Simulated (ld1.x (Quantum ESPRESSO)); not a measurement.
# Hafnium: generating and testing a PAW potential, part 2 of 2

Do these settings give a usable potential? It is generated, then checked for transferability, scattering, ghosts and hardness.

ld1.x (Quantum ESPRESSO) 7.5; PBE, scalar-relativistic. Earlier steps stand in the parts before.

## 3. Configuration tests

Contents of Hf.test.in:

```
 &input
   title='Hf', zed=72., rel=1, dft='PBE', iswitch=2,
   config='[Xe] 4f14 5d2 6s2 6p0'
 /
 &test
   file_pseudo='Hf.UPF', nconf=8,
   configts(1)='4f14 5s2 5p6 5d2 6s2 6p0',
   configts(2)='4f14 5s2 5p6 5d2 6s1 6p0',
   configts(3)='4f14 5s2 5p6 5d2 6s0 6p0',
   configts(4)='4f14 5s2 5p6 5d1 6s0 6p0',
   configts(5)='4f14 5s2 5p6 5d2 6s1.5 6p0',
   configts(6)='4f14 5s1 5p6 5d2 6s2 6p0',
   configts(7)='4f14 5s2 5p6 5d1 6s2 6p0',
   configts(8)='4f14 5s2 5p6 5d2.5 6s1.5 6p0'
 /
```

The run is started by

```sh
$ ld1.x < Hf.test.in > Hf.test.out
```

Hf.test.out, the pseudopotential blocks, each with the warnings that came before it:

```text
     ---------------------- Testing the pseudopotential ----------------------

     Hf
     scalar relativistic calculation

     atomic number is 72.00   valence charge is 26.00
     dft =SLA  PW   PBX  PBC   lsd =0 sic =0 latt =0  beta=0.20 tr2=1.0E-14
     mesh =1271 r(mesh) =  99.31870 xmin = -7.00 dx = 0.01250

     n l     nl             e AE (Ry)        e PS (Ry)    De AE-PS (Ry)
     4 3     4F   1(14.00)       -1.23733       -1.23736        0.00004
     1 0     5S   1( 2.00)       -4.92555       -4.92553       -0.00002
     2 1     5P   1( 6.00)       -2.61460       -2.61462        0.00001
     3 2     5D   1( 2.00)       -0.19761       -0.19761        0.00000
     2 0     6S   1( 2.00)       -0.37544       -0.37543       -0.00002
     3 1     6P   1( 0.00)       -0.10262       -0.10261       -0.00001

     eps = 2.1E-15  iter = 12

     Etot =  -30156.442974 Ry,  -15078.221487 Ha, -410299.308785 eV
     Etotps = -1152.162543 Ry,    -576.081271 Ha,  -15675.969987 eV

     Ekin =    1079.357928 Ry,     539.678964 Ha,   14685.412742 eV
     Encl =   -2198.171742 Ry,   -1099.085871 Ha,  -29907.650151 eV
     Ehrt =     581.807526 Ry,     290.903763 Ha,    7915.894660 eV
     Ecxc =    -615.156256 Ry,    -307.578128 Ha,   -8369.627238 eV

     ---------------------- End of pseudopotential test ----------------------

     ---------------------- Testing the pseudopotential ----------------------

     Hf
     scalar relativistic calculation

     atomic number is 72.00   valence charge is 26.00
     dft =SLA  PW   PBX  PBC   lsd =0 sic =0 latt =0  beta=0.20 tr2=1.0E-14
     mesh =1271 r(mesh) =  99.31870 xmin = -7.00 dx = 0.01250

     n l     nl             e AE (Ry)        e PS (Ry)    De AE-PS (Ry)
     4 3     4F   1(14.00)       -1.74661       -1.72023       -0.02638  !
     1 0     5S   1( 2.00)       -5.43473       -5.42843       -0.00630  !
     2 1     5P   1( 6.00)       -3.12470       -3.11064       -0.01406  !
     3 2     5D   1( 2.00)       -0.67663       -0.67240       -0.00423
     2 0     6S   1( 1.00)       -0.80664       -0.81128        0.00464
     3 1     6P   1( 0.00)       -0.46737       -0.47205        0.00467

     eps = 1.1E-15  iter = 28

     Etot =  -30155.856735 Ry,  -15077.928367 Ha, -410291.332597 eV
     Etotps = -1151.574142 Ry,    -575.787071 Ha,  -15667.964383 eV
     dEtot_ae =       0.586239 Ry
     dEtot_ps =       0.588401 Ry,   Delta E=      -0.002162 Ry

     Ekin =    1080.373058 Ry,     540.186529 Ha,   14699.224286 eV
     Encl =   -2186.441730 Ry,   -1093.220865 Ha,  -29748.055211 eV
     Ehrt =     569.381401 Ry,     284.690701 Ha,    7746.828613 eV
     Ecxc =    -614.886871 Ry,    -307.443435 Ha,   -8365.962071 eV

     ---------------------- End of pseudopotential test ----------------------

     ---------------------- Testing the pseudopotential ----------------------

     Hf
     scalar relativistic calculation

     atomic number is 72.00   valence charge is 26.00
     dft =SLA  PW   PBX  PBC   lsd =0 sic =0 latt =0  beta=0.20 tr2=1.0E-14
     mesh =1271 r(mesh) =  99.31870 xmin = -7.00 dx = 0.01250

     n l     nl             e AE (Ry)        e PS (Ry)    De AE-PS (Ry)
     4 3     4F   1(14.00)       -2.34532       -2.27832       -0.06701  !
     1 0     5S   1( 2.00)       -6.03295       -6.02031       -0.01264  !
     2 1     5P   1( 6.00)       -3.72086       -3.68888       -0.03198  !
     3 2     5D   1( 2.00)       -1.22774       -1.21816       -0.00958  !
     2 0     6S   1( 0.00)       -1.28626       -1.30558        0.01932  !
     3 1     6P   1( 0.00)       -0.88327       -0.90282        0.01955  !

     eps = 6.7E-15  iter = 33

     Etot =  -30154.814546 Ry,  -15077.407273 Ha, -410277.152887 eV
     Etotps = -1150.521096 Ry,    -575.260548 Ha,  -15653.636957 eV
     dEtot_ae =       1.628428 Ry
     dEtot_ps =       1.641447 Ry,   Delta E=      -0.013019 Ry

     Ekin =    1082.227834 Ry,     541.113917 Ha,   14724.459792 eV
     Encl =   -2173.622452 Ry,   -1086.811226 Ha,  -29573.640046 eV
     Ehrt =     555.497246 Ry,     277.748623 Ha,    7557.925060 eV
     Ecxc =    -614.623723 Ry,    -307.311862 Ha,   -8362.381764 eV

     ---------------------- End of pseudopotential test ----------------------

     ---------------------- Testing the pseudopotential ----------------------

     Hf
     scalar relativistic calculation

     atomic number is 72.00   valence charge is 26.00
     dft =SLA  PW   PBX  PBC   lsd =0 sic =0 latt =0  beta=0.20 tr2=1.0E-14
     mesh =1271 r(mesh) =  99.31870 xmin = -7.00 dx = 0.01250

     n l     nl             e AE (Ry)        e PS (Ry)    De AE-PS (Ry)
     4 3     4F   1(14.00)       -3.24495       -3.32006        0.07511  !
     1 0     5S   1( 2.00)       -6.92846       -6.95873        0.03027  !
     2 1     5P   1( 6.00)       -4.59441       -4.63657        0.04216  !
     3 2     5D   1( 1.00)       -1.99375       -2.01041        0.01666  !
     2 0     6S   1( 0.00)       -1.90796       -1.90987        0.00191
     3 1     6P   1( 0.00)       -1.41859       -1.39845       -0.02014  !

     eps = 1.9E-15  iter = 39

     Etot =  -30153.212710 Ry,  -15076.606355 Ha, -410255.358809 eV
     Etotps = -1148.947041 Ry,    -574.473520 Ha,  -15632.220851 eV
     dEtot_ae =       3.230264 Ry
     dEtot_ps =       3.215502 Ry,   Delta E=       0.014761 Ry

     Ekin =    1071.203477 Ry,     535.601738 Ha,   14574.465775 eV
     Encl =   -2138.465310 Ry,   -1069.232655 Ha,  -29095.302758 eV
     Ehrt =     531.896024 Ry,     265.948012 Ha,    7236.814070 eV
     Ecxc =    -613.581231 Ry,    -306.790616 Ha,   -8348.197938 eV

     ---------------------- End of pseudopotential test ----------------------

     ---------------------- Testing the pseudopotential ----------------------

     Hf
     scalar relativistic calculation

     atomic number is 72.00   valence charge is 26.00
     dft =SLA  PW   PBX  PBC   lsd =0 sic =0 latt =0  beta=0.20 tr2=1.0E-14
     mesh =1271 r(mesh) =  99.31870 xmin = -7.00 dx = 0.01250

     n l     nl             e AE (Ry)        e PS (Ry)    De AE-PS (Ry)
     4 3     4F   1(14.00)       -1.47936       -1.46742       -0.01194  !
     1 0     5S   1( 2.00)       -5.16756       -5.16456       -0.00300
     2 1     5P   1( 6.00)       -2.85738       -2.85081       -0.00656  !
     3 2     5D   1( 2.00)       -0.42688       -0.42494       -0.00194
     2 0     6S   1( 1.50)       -0.58420       -0.58590        0.00170
     3 1     6P   1( 0.00)       -0.27724       -0.27878        0.00154

     eps = 1.2E-15  iter = 21

     Etot =  -30156.203808 Ry,  -15078.101904 Ha, -410296.054760 eV
     Etotps = -1151.922879 Ry,    -575.961439 Ha,  -15672.709191 eV
     dEtot_ae =       0.239166 Ry
     dEtot_ps =       0.239664 Ry,   Delta E=      -0.000498 Ry

     Ekin =    1079.825165 Ry,     539.912582 Ha,   14691.769819 eV
     Encl =   -2192.551097 Ry,   -1096.275548 Ha,  -29831.177382 eV
     Ehrt =     575.827769 Ry,     287.913885 Ha,    7834.535921 eV
     Ecxc =    -615.024716 Ry,    -307.512358 Ha,   -8367.837549 eV

     ---------------------- End of pseudopotential test ----------------------

     Warning: n=4, l=3 expected 0 nodes, found 1
     ---------------------- Testing the pseudopotential ----------------------

     Hf
     scalar relativistic calculation

     atomic number is 72.00   valence charge is 26.00
     dft =SLA  PW   PBX  PBC   lsd =0 sic =0 latt =0  beta=0.20 tr2=1.0E-14
     mesh =1271 r(mesh) =  99.31870 xmin = -7.00 dx = 0.01250

     n l     nl             e AE (Ry)        e PS (Ry)    De AE-PS (Ry)
     4 3     4F   1(14.00)       -2.23623       -2.29731        0.06108  !
     1 0     5S   1( 1.00)       -5.85961       -5.87702        0.01741  !
     2 1     5P   1( 6.00)       -3.49574       -3.53319        0.03745  !
     3 2     5D   1( 2.00)       -0.89149       -0.90816        0.01666  !
     2 0     6S   1( 2.00)       -0.90815       -0.89984       -0.00830  !
     3 1     6P   1( 0.00)       -0.52384       -0.51194       -0.01190  !

     eps = 1.4E-15  iter = 26

     Etot =  -30151.071258 Ry,  -15075.535629 Ha, -410226.222868 eV
     Etotps = -1146.780330 Ry,    -573.390165 Ha,  -15602.741256 eV
     dEtot_ae =       5.371716 Ry
     dEtot_ps =       5.382212 Ry,   Delta E=      -0.010497 Ry

     Ekin =    1070.202451 Ry,     535.101226 Ha,   14560.846132 eV
     Encl =   -2160.194642 Ry,   -1080.097321 Ha,  -29390.945388 eV
     Ehrt =     557.225060 Ry,     278.612530 Ha,    7581.433161 eV
     Ecxc =    -614.013199 Ry,    -307.006600 Ha,   -8354.075160 eV

     ---------------------- End of pseudopotential test ----------------------

     ---------------------- Testing the pseudopotential ----------------------

     Hf
     scalar relativistic calculation

     atomic number is 72.00   valence charge is 26.00
     dft =SLA  PW   PBX  PBC   lsd =0 sic =0 latt =0  beta=0.20 tr2=1.0E-14
     mesh =1271 r(mesh) =  99.31870 xmin = -7.00 dx = 0.01250

     n l     nl             e AE (Ry)        e PS (Ry)    De AE-PS (Ry)
     4 3     4F   1(14.00)       -1.92158       -1.96676        0.04518  !
     1 0     5S   1( 2.00)       -5.60964       -5.62469        0.01505  !
     2 1     5P   1( 6.00)       -3.28659       -3.31427        0.02767  !
     3 2     5D   1( 1.00)       -0.78464       -0.79570        0.01107  !
     2 0     6S   1( 2.00)       -0.87102       -0.86621       -0.00482
     3 1     6P   1( 0.00)       -0.50801       -0.50198       -0.00603  !

     eps = 9.8E-15  iter = 21

     Etot =  -30155.965354 Ry,  -15077.982677 Ha, -410292.810441 eV
     Etotps = -1151.680677 Ry,    -575.840339 Ha,  -15669.413870 eV
     dEtot_ae =       0.477619 Ry
     dEtot_ps =       0.481866 Ry,   Delta E=      -0.004246 Ry

     Ekin =    1076.733525 Ry,     538.366762 Ha,   14649.705916 eV
     Encl =   -2177.821209 Ry,   -1088.910605 Ha,  -29630.767048 eV
     Ehrt =     563.930763 Ry,     281.965381 Ha,    7672.668901 eV
     Ecxc =    -614.523756 Ry,    -307.261878 Ha,   -8361.021638 eV

     ---------------------- End of pseudopotential test ----------------------

     ---------------------- Testing the pseudopotential ----------------------

     Hf
     scalar relativistic calculation

     atomic number is 72.00   valence charge is 26.00
     dft =SLA  PW   PBX  PBC   lsd =0 sic =0 latt =0  beta=0.20 tr2=1.0E-14
     mesh =1271 r(mesh) =  99.31870 xmin = -7.00 dx = 0.01250

     n l     nl             e AE (Ry)        e PS (Ry)    De AE-PS (Ry)
     4 3     4F   1(14.00)       -1.18260       -1.16074       -0.02186  !
     1 0     5S   1( 2.00)       -4.87017       -4.86589       -0.00428
     2 1     5P   1( 6.00)       -2.56361       -2.55203       -0.01158  !
     3 2     5D   1( 2.50)       -0.16888       -0.16633       -0.00254
     2 0     6S   1( 1.50)       -0.36016       -0.36371        0.00355
     3 1     6P   1( 0.00)       -0.09728       -0.09964        0.00237

     eps = 3.4E-15  iter = 25

     Etot =  -30156.350724 Ry,  -15078.175362 Ha, -410298.053655 eV
     Etotps = -1152.068534 Ry,    -576.034267 Ha,  -15674.690925 eV
     dEtot_ae =       0.092250 Ry
     dEtot_ps =       0.094009 Ry,   Delta E=      -0.001759 Ry

     Ekin =    1080.575875 Ry,     540.287938 Ha,   14701.983756 eV
     Encl =   -2200.879851 Ry,   -1100.439925 Ha,  -29944.495853 eV
     Ehrt =     583.502622 Ry,     291.751311 Ha,    7938.957617 eV
     Ecxc =    -615.267180 Ry,    -307.633590 Ha,   -8371.136445 eV

     ---------------------- End of pseudopotential test ----------------------
```

The tests as a table, with energies relative to 4f14 5s2 5p6 5d2 6s2 6p0. A star marks tests that logged a warning.

| valence configuration | charge | ΔE all-electron (eV) | error AE − PS (meV) |
| --- | --- | --- | --- |
| 4f14 5s2 5p6 5d2 6s1 6p0 | +1 | 7.976 | -29 |
| 4f14 5s2 5p6 5d2 6s0 6p0 | +2 | 22.156 | -177 |
| 4f14 5s2 5p6 5d1 6s0 6p0 | +3 | 43.950 | +201 |
| 4f14 5s2 5p6 5d2 6s1.5 6p0 | +0.5 | 3.254 | -6.8 |
| 4f14 5s1 5p6 5d2 6s2 6p0 * | +1 | 73.086 | -143 |
| 4f14 5s2 5p6 5d1 6s2 6p0 | +1 | 6.498 | -58 |
| 4f14 5s2 5p6 5d2.5 6s1.5 6p0 | 0 | 1.255 | -24 |

## 4. Logarithmic derivatives

Taken from the files of the generation run. The phase is arctan(r·u′/u) with u = r·R, unwrapped, with energies in Ry. A pole is an energy at which the radial function vanishes at the test radius. The pseudo phase is shifted by a multiple of π to meet the all-electron one at the reference energy. Levels narrower than the energy grid can be missing from the poles. Left out: p, where the overlap operator is not positive , so their phases aren't trusted. The last column is the largest difference on the grid between −1 and +1 Ry.

```tsv
channel	radius (bohr)	reference (Ry)	poles AE	poles PS	window around the reference with phases within 0.05 rad (Ry)	largest difference near zero (rad)
s	2.50	-0.38	-4.86, 3.39	-4.86, 3.41	the whole range	0.001
d	2.50	-0.20	0.83	0.83	below 3.7	0.000
f	2.50	-1.24	-1.22, 4.54	-1.22, 4.55	the whole range	0.000
```

Phases (rad) along the scan:

| E (Ry) | s AE | s PS | f AE | f PS |
| --- | --- | --- | --- | --- |
| -7.00 | 1.398 | 1.398 | 1.429 | 1.429 |
| -6.48 | 1.387 | 1.387 | 1.424 | 1.424 |
| -5.96 | 1.370 | 1.370 | 1.418 | 1.418 |
| -5.44 | 1.332 | 1.332 | 1.412 | 1.412 |
| -4.92 | -1.403 | -1.403 | 1.405 | 1.405 |
| -4.40 | -1.742 | -1.741 | 1.397 | 1.397 |
| -3.88 | -1.778 | -1.778 | 1.388 | 1.388 |
| -3.36 | -1.807 | -1.807 | 1.377 | 1.377 |
| -2.84 | -1.839 | -1.839 | 1.364 | 1.364 |
| -2.32 | -1.881 | -1.881 | 1.347 | 1.347 |
| -1.80 | -1.942 | -1.942 | 1.322 | 1.322 |
| -1.28 | -2.041 | -2.041 | 1.033 | 1.032 |
| -0.76 | -2.233 | -2.233 | -1.840 | -1.840 |
| -0.24 | -2.694 | -2.694 | -1.891 | -1.891 |
| 0.28 | -3.607 | -3.607 | -1.958 | -1.958 |
| 0.80 | -4.198 | -4.197 | -2.072 | -2.072 |
| 1.32 | -4.436 | -4.436 | -2.308 | -2.308 |
| 1.84 | -4.554 | -4.553 | -2.936 | -2.936 |
| 2.36 | -4.625 | -4.625 | -3.909 | -3.909 |
| 2.88 | -4.675 | -4.674 | -4.354 | -4.354 |
| 3.40 | -4.713 | -4.712 | -4.536 | -4.536 |
| 3.92 | -4.745 | -4.744 | -4.635 | -4.635 |
| 4.44 | -4.776 | -4.773 | -4.701 | -4.701 |
| 4.96 | -4.806 | -4.803 | -4.754 | -4.754 |

## 5. Plane-wave convergence, by spherical Bessel functions

A separate test, outside the generator: the pseudo-atom's Hamiltonian at the reference potential is diagonalised in spherical Bessel functions j_l(qr) that vanish at 20 bohr, with q² up to the cutoff.

No cutoffs are read. The overlap operator is not positive in p (lowest eigenvalue -0.249), so the test is not defined there. The ghost test is not conclusive.

## 6. What came out

The summary covers parts 1 to 2.

| quantity | value |
| --- | --- |
| cutoffs | not determined |
| bound ghosts | not determined |
| largest test error (AE − PS) | +201 meV, for 4f14 5s2 5p6 5d1 6s0 6p0 |
| largest phase difference near zero energy, channels read | 0.001 rad |
| lowest eigenvalue of the overlap (Bessel basis) | -0.249 (p) |

What this shows: The overlap operator is not positive definite in p, so a plane-wave run would break down once the basis is large enough. By total energies transferability is poor: the largest error is 201 meV on 43.9 eV, for 4f14 5s2 5p6 5d1 6s0 6p0. No cutoffs are read. Ghosts could not be judged. Near zero energy the phases of the channels with partial waves that could be evaluated agree within 0.001 rad.

Timing: the calculation behind this needed 3.6 s (wall time) on one thread (processor not recorded).
